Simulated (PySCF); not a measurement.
# TlB (triplet) at other levels of theory, part 2 of 2

PySCF 2.14.0; each run moves one setting of the base script, with the edits that it forces. Earlier steps stand in the parts before.

### Step 7. B3lyp5

Edit 5 changes functional: hcth407 → b3lyp5.

Input file input.py:

```python
from pyscf import gto, dft

mol = gto.M(
    atom='Tl 0 0 0; B 0 0 2.245',
    basis='def2-tzvp',
    ecp={'Tl': 'def2-tzvp'},
    charge=0,
    spin=2,
    verbose=3,
)
mf = dft.UKS(mol, xc='b3lyp5')
mf.kernel()
mf.mulliken_pop()
mf.dip_moment()
print('orbital energies (hartree):', [e[max(0, n-3):n+3].round(4) for e, n in zip(mf.mo_energy, mol.nelec)])
```

Launch:

```bash
OMP_NUM_THREADS=1 python input.py
```

What it wrote:

```text
converged SCF energy = -197.186420892185  <S^2> = 2.007178  2S+1 = 3.0047815
 ** Mulliken pop       alpha | beta **
pop of  0 Tl 5s        0.03016 | 0.03021
pop of  0 Tl 6s       -0.29262 | -0.29311
pop of  0 Tl 7s        0.92177 | 0.92270
pop of  0 Tl 8s        0.34711 | 0.34773
pop of  0 Tl 9s        0.59032 | 0.60397
pop of  0 Tl 10s        0.34488 | 0.32777
pop of  0 Tl 5px      -0.09444 | -0.09241
pop of  0 Tl 5py      -0.09444 | -0.09241
pop of  0 Tl 5pz      -0.09350 | -0.09395
pop of  0 Tl 6px       1.09303 | 1.08996
pop of  0 Tl 6py       1.09303 | 1.08996
pop of  0 Tl 6pz       1.09251 | 1.09334
pop of  0 Tl 7px       0.07968 | 0.00125
pop of  0 Tl 7py       0.07968 | 0.00125
pop of  0 Tl 7pz       0.04096 | 0.05853
pop of  0 Tl 8px       0.17670 | 0.00130
pop of  0 Tl 8py       0.17670 | 0.00130
pop of  0 Tl 8pz       0.05980 | 0.09443
pop of  0 Tl 9px       0.04834 | -0.00016
pop of  0 Tl 9py       0.04834 | -0.00016
pop of  0 Tl 9pz       0.00672 | 0.01486
pop of  0 Tl 5dxy      0.89340 | 0.89745
pop of  0 Tl 5dyz      0.89416 | 0.89302
pop of  0 Tl 5dz^2     0.88424 | 0.88647
pop of  0 Tl 5dxz      0.89416 | 0.89302
pop of  0 Tl 5dx2-y2    0.89340 | 0.89745
pop of  0 Tl 6dxy      0.10099 | 0.09747
pop of  0 Tl 6dyz      0.10226 | 0.09941
pop of  0 Tl 6dz^2     0.10453 | 0.10378
pop of  0 Tl 6dxz      0.10226 | 0.09941
pop of  0 Tl 6dx2-y2    0.10099 | 0.09747
pop of  0 Tl 7dxy      0.00548 | 0.00502
pop of  0 Tl 7dyz      0.00911 | 0.00480
pop of  0 Tl 7dz^2     0.00583 | 0.00519
pop of  0 Tl 7dxz      0.00911 | 0.00480
pop of  0 Tl 7dx2-y2    0.00548 | 0.00502
pop of  0 Tl 5f-3      0.00000 | 0.00000
pop of  0 Tl 5f-2     -0.00000 | 0.00000
pop of  0 Tl 5f-1      0.00289 | 0.00001
pop of  0 Tl 5f+0      0.00194 | 0.00266
pop of  0 Tl 5f+1      0.00289 | 0.00001
pop of  0 Tl 5f+2     -0.00000 | 0.00000
pop of  0 Tl 5f+3      0.00000 | 0.00000
pop of  0 Tl 6f-3      0.00000 | 0.00000
pop of  0 Tl 6f-2      0.00000 | 0.00000
pop of  0 Tl 6f-1      0.00023 | 0.00000
pop of  0 Tl 6f+0      0.00020 | 0.00025
pop of  0 Tl 6f+1      0.00023 | 0.00000
pop of  0 Tl 6f+2      0.00000 | 0.00000
pop of  0 Tl 6f+3      0.00000 | 0.00000
pop of  1 B 1s        0.46062 | 0.46027
pop of  1 B 2s        0.52433 | 0.52568
pop of  1 B 3s        0.36526 | 0.33811
pop of  1 B 4s        0.43495 | 0.39208
pop of  1 B 5s        0.09713 | 0.11177
pop of  1 B 2px       0.23652 | 0.00061
pop of  1 B 2py       0.23652 | 0.00061
pop of  1 B 2pz       0.02967 | 0.02634
pop of  1 B 3px       0.28521 | 0.00099
pop of  1 B 3py       0.28521 | 0.00099
pop of  1 B 3pz       0.03435 | 0.02679
pop of  1 B 4px       0.16024 | -0.00000
pop of  1 B 4py       0.16024 | -0.00000
pop of  1 B 4pz       0.00482 | 0.01036
pop of  1 B 3dxy      0.00001 | 0.00000
pop of  1 B 3dyz      0.00056 | 0.00020
pop of  1 B 3dz^2     0.00116 | 0.00164
pop of  1 B 3dxz      0.00056 | 0.00020
pop of  1 B 3dx2-y2    0.00001 | 0.00000
pop of  1 B 4dxy      0.00009 | 0.00004
pop of  1 B 4dyz      0.00507 | 0.00070
pop of  1 B 4dz^2     0.00231 | 0.00126
pop of  1 B 4dxz      0.00507 | 0.00070
pop of  1 B 4dx2-y2    0.00009 | 0.00004
pop of  1 B 4f-3      0.00000 | 0.00000
pop of  1 B 4f-2      0.00003 | 0.00002
pop of  1 B 4f-1      0.00042 | 0.00033
pop of  1 B 4f+0      0.00053 | 0.00086
pop of  1 B 4f+1      0.00042 | 0.00033
pop of  1 B 4f+2      0.00003 | 0.00002
pop of  1 B 4f+3      0.00000 | 0.00000
In total            14.00000 | 12.00000
 ** Mulliken atomic charges   ( Nelec_alpha | Nelec_beta ) **
charge of  0Tl =      0.23241  (    10.66856     10.09903 )
charge of  1B =     -0.23241  (     3.33144      1.90097 )
Dipole moment(X, Y, Z, Debye):  0.00000, -0.00000, -2.47779
orbital energies (hartree): [array([-0.318 , -0.1787, -0.1787, -0.1165, -0.0445, -0.0445]), array([-0.6418, -0.4279, -0.2806, -0.1037, -0.092 , -0.092 ])]
```

Run time: 5.4 s. Hardware: 1 thread of Arm Neoverse V2, shared host.

This run: E(SCF) = -197.186421 Eh, ⟨S²⟩ = 2.007, μ = 2.48 D.

### Step 8. Scan

Edit 6 changes functional: hcth407 → scan.

Input file input.py:

```python
from pyscf import gto, dft

mol = gto.M(
    atom='Tl 0 0 0; B 0 0 2.245',
    basis='def2-tzvp',
    ecp={'Tl': 'def2-tzvp'},
    charge=0,
    spin=2,
    verbose=3,
)
mf = dft.UKS(mol, xc='scan')
mf.kernel()
mf.mulliken_pop()
mf.dip_moment()
print('orbital energies (hartree):', [e[max(0, n-3):n+3].round(4) for e, n in zip(mf.mo_energy, mol.nelec)])
```

Launch:

```bash
OMP_NUM_THREADS=1 python input.py
```

What it wrote:

```text
converged SCF energy = -197.263880972704  <S^2> = 2.0115769  2S+1 = 3.007708
 ** Mulliken pop       alpha | beta **
pop of  0 Tl 5s        0.02987 | 0.02991
pop of  0 Tl 6s       -0.29005 | -0.29047
pop of  0 Tl 7s        0.90773 | 0.90712
pop of  0 Tl 8s        0.35553 | 0.35647
pop of  0 Tl 9s        0.61134 | 0.64607
pop of  0 Tl 10s        0.32213 | 0.27599
pop of  0 Tl 5px      -0.09488 | -0.09278
pop of  0 Tl 5py      -0.09488 | -0.09278
pop of  0 Tl 5pz      -0.09396 | -0.09456
pop of  0 Tl 6px       1.09573 | 1.09292
pop of  0 Tl 6py       1.09573 | 1.09292
pop of  0 Tl 6pz       1.09578 | 1.09693
pop of  0 Tl 7px       0.08356 | -0.00196
pop of  0 Tl 7py       0.08356 | -0.00196
pop of  0 Tl 7pz       0.04269 | 0.06533
pop of  0 Tl 8px       0.18203 | 0.00197
pop of  0 Tl 8py       0.18203 | 0.00197
pop of  0 Tl 8pz       0.05641 | 0.08996
pop of  0 Tl 9px       0.04092 | -0.00024
pop of  0 Tl 9py       0.04092 | -0.00024
pop of  0 Tl 9pz       0.00431 | 0.01006
pop of  0 Tl 5dxy      0.89025 | 0.89541
pop of  0 Tl 5dyz      0.89113 | 0.89142
pop of  0 Tl 5dz^2     0.87921 | 0.88297
pop of  0 Tl 5dxz      0.89113 | 0.89142
pop of  0 Tl 5dx2-y2    0.89025 | 0.89541
pop of  0 Tl 6dxy      0.10330 | 0.09895
pop of  0 Tl 6dyz      0.10414 | 0.10035
pop of  0 Tl 6dz^2     0.10582 | 0.10299
pop of  0 Tl 6dxz      0.10414 | 0.10035
pop of  0 Tl 6dx2-y2    0.10330 | 0.09895
pop of  0 Tl 7dxy      0.00629 | 0.00557
pop of  0 Tl 7dyz      0.01208 | 0.00475
pop of  0 Tl 7dz^2     0.00635 | 0.00034
pop of  0 Tl 7dxz      0.01208 | 0.00475
pop of  0 Tl 7dx2-y2    0.00629 | 0.00557
pop of  0 Tl 5f-3      0.00000 | 0.00000
pop of  0 Tl 5f-2      0.00000 | 0.00000
pop of  0 Tl 5f-1      0.00283 | 0.00000
pop of  0 Tl 5f+0      0.00202 | 0.00319
pop of  0 Tl 5f+1      0.00283 | 0.00000
pop of  0 Tl 5f+2      0.00000 | 0.00000
pop of  0 Tl 5f+3      0.00000 | 0.00000
pop of  0 Tl 6f-3      0.00000 | 0.00000
pop of  0 Tl 6f-2     -0.00000 | -0.00000
pop of  0 Tl 6f-1      0.00024 | 0.00000
pop of  0 Tl 6f+0      0.00019 | 0.00026
pop of  0 Tl 6f+1      0.00024 | 0.00000
pop of  0 Tl 6f+2     -0.00000 | -0.00000
pop of  0 Tl 6f+3      0.00000 | 0.00000
pop of  1 B 1s        0.46160 | 0.46147
pop of  1 B 2s        0.52347 | 0.52521
pop of  1 B 3s        0.35310 | 0.31306
pop of  1 B 4s        0.43848 | 0.43631
pop of  1 B 5s        0.10830 | 0.09978
pop of  1 B 2px       0.23109 | 0.00067
pop of  1 B 2py       0.23109 | 0.00067
pop of  1 B 2pz       0.03118 | 0.02876
pop of  1 B 3px       0.29781 | 0.00133
pop of  1 B 3py       0.29781 | 0.00133
pop of  1 B 3pz       0.03851 | 0.03600
pop of  1 B 4px       0.14706 | -0.00002
pop of  1 B 4py       0.14706 | -0.00002
pop of  1 B 4pz       0.00464 | 0.01103
pop of  1 B 3dxy      0.00001 | 0.00001
pop of  1 B 3dyz      0.00050 | 0.00022
pop of  1 B 3dz^2     0.00133 | 0.00218
pop of  1 B 3dxz      0.00050 | 0.00022
pop of  1 B 3dx2-y2    0.00001 | 0.00001
pop of  1 B 4dxy      0.00011 | 0.00004
pop of  1 B 4dyz      0.00535 | 0.00096
pop of  1 B 4dz^2     0.00341 | 0.00240
pop of  1 B 4dxz      0.00535 | 0.00096
pop of  1 B 4dx2-y2    0.00011 | 0.00004
pop of  1 B 4f-3      0.00000 | 0.00000
pop of  1 B 4f-2      0.00004 | 0.00003
pop of  1 B 4f-1      0.00042 | 0.00041
pop of  1 B 4f+0      0.00060 | 0.00121
pop of  1 B 4f+1      0.00042 | 0.00041
pop of  1 B 4f+2      0.00004 | 0.00003
pop of  1 B 4f+3      0.00000 | 0.00000
In total            14.00000 | 12.00000
 ** Mulliken atomic charges   ( Nelec_alpha | Nelec_beta ) **
charge of  0Tl =      0.25407  (    10.67061     10.07532 )
charge of  1B =     -0.25407  (     3.32939      1.92468 )
Dipole moment(X, Y, Z, Debye):  0.00000, -0.00000, -2.45674
orbital energies (hartree): [array([-0.306 , -0.1685, -0.1685, -0.1415, -0.0636, -0.0636]), array([-0.6023, -0.4089, -0.2608, -0.1256, -0.1006, -0.1006])]
```

Wall time 11 s (1 thread of Arm Neoverse V2, shared host).

Result: E(SCF) = -197.263881 Eh, ⟨S²⟩ = 2.012, μ = 2.46 D.

### Step 9. Side by side

The summary covers parts 1 to 2.

```
                  run  E(SCF) (hartree)  from base (eV)  SCF dipole (D)           after the SCF
                 base       -197.748300               0            2.65                     n/a
              lc_wpbe       -197.192347  not comparable            2.90                     n/a
            SCF alone       -197.748300          0.0000            2.65                     n/a
geometry optimisation       -197.748300          0.0000             n/a  bond 2.249 Å, 0.000 eV
                m062x       -197.081623  not comparable            2.91                     n/a
               b3lyp5       -197.186421  not comparable            2.48                     n/a
                 scan       -197.263881  not comparable            2.46                     n/a
```

SCF columns refer to the geometry typed in the script.

Wall time on 1 thread of Arm Neoverse V2, shared host, start-up included: base 5.3 s; lc_wpbe 13 s; SCF alone 5.3 s; geometry optimisation 25 s; m062x 13 s; b3lyp5 5.4 s; scan 11 s.

What this shows: A lower total energy from another functional means nothing by itself. The dearest run is “geometry optimisation”, at 25 s against 5.3 s.
